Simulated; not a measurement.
# RbIO3: the cost of one run

Program: the Python package of the program. The levels of theory stand in the script. These are calculated values, not measurements.

### 1 The structure

It takes space group R3m (No. 160, trigonal). The conventional cell has a = 6.375 Å, b = 6.375 Å, c = 7.866 Å, α = 90.00°, β = 90.00°, γ = 120.00°. Around Rb (site symmetry 3m) lie 12 O at 3.09 to 3.36 Å. Around I (site symmetry 3m) lie 3 O at 1.82 Å. O (site symmetry m) is surrounded by 1 I at 1.82 Å.

No structure file is read: the coordinates are typed or built in the script.

### 2 The script

Input file rbio3_xc.py:

```python
"""Functional comparison for RbIO3 (totals differ with the potentials too)."""

import warnings

import dft as az

warnings.simplefilter("ignore", az.DeckWarning)

cell = (
    az.Lattice.from_parameters(6.37546, 6.37546, 7.86633, alpha=90, beta=90, gamma=120)
    .space_group(160)
    .atom("Rb", (1 / 3, 2 / 3, 0.18231))
    .atom("I", (1 / 3, 2 / 3, 0.66772))
    .atom("O", (0.14486, 0.85514, 0.89167))
    .primitive()
)

model = (
    cell.calculation()
    .occupations("Fixed")
    .kpoints(6, center="gamma")
    .stress()
    .band_table()
)

rows = []
for value in ["lda", "blyp", "pbesol"]:
    data = model.functional(value).run(threads=1, pin="off").report
    rows.append((value, data["free_energy_ev"] / len(data["lattice"]["sites"]), data["n_iterations"], sum(data["stress_gpa"][i][i] for i in range(3)) / 3, data["gap_by_band_count_ev"], data["n_kpoints"]))

print("  functional   F/atom (eV)    iterations       P (GPa)  gap by band count (eV)      k-points")
for row in rows:
    print(f"{str(row[0]):>12s}  {row[1]:12.5f}  {row[2]:12d}  {row[3]:12.3f}  {row[4]:22.3f}  {row[5]:12d}")
```

### 3 The input behind the calls

The engine receives this input (first run):

```yaml
crystal:
  lattice:
    a: 6.37546
    b: 6.37546
    c: 7.86633
    alpha: 90.0
    beta: 90.0
    gamma: 120.0
  space_group: 160
  atoms:
    - { symbol: Rb, position: [0.3333333333333333, 0.6666666666666666, 0.18231] }
    - { symbol: I, position: [0.3333333333333333, 0.6666666666666666, 0.66772] }
    - { symbol: O, position: [0.14486, 0.85514, 0.89167] }
  reduce_to_primitive: true
kpoints:
  mp_grid:
    grid: [6, 6, 6]
    shift: [0.0, 0.0, 0.0]
hamiltonian:
  xc: lda
scf:
  occupations:
    method: fixed
output:
  stress: true
  eigenvalues: true
```

### 4 Running it

Started as:

```sh
> python rbio3_xc.py
```

What time and memory should one allow on 1 thread of Arm Neoverse V2, shared host?

About 20 s, with a peak of 0.4 GiB.
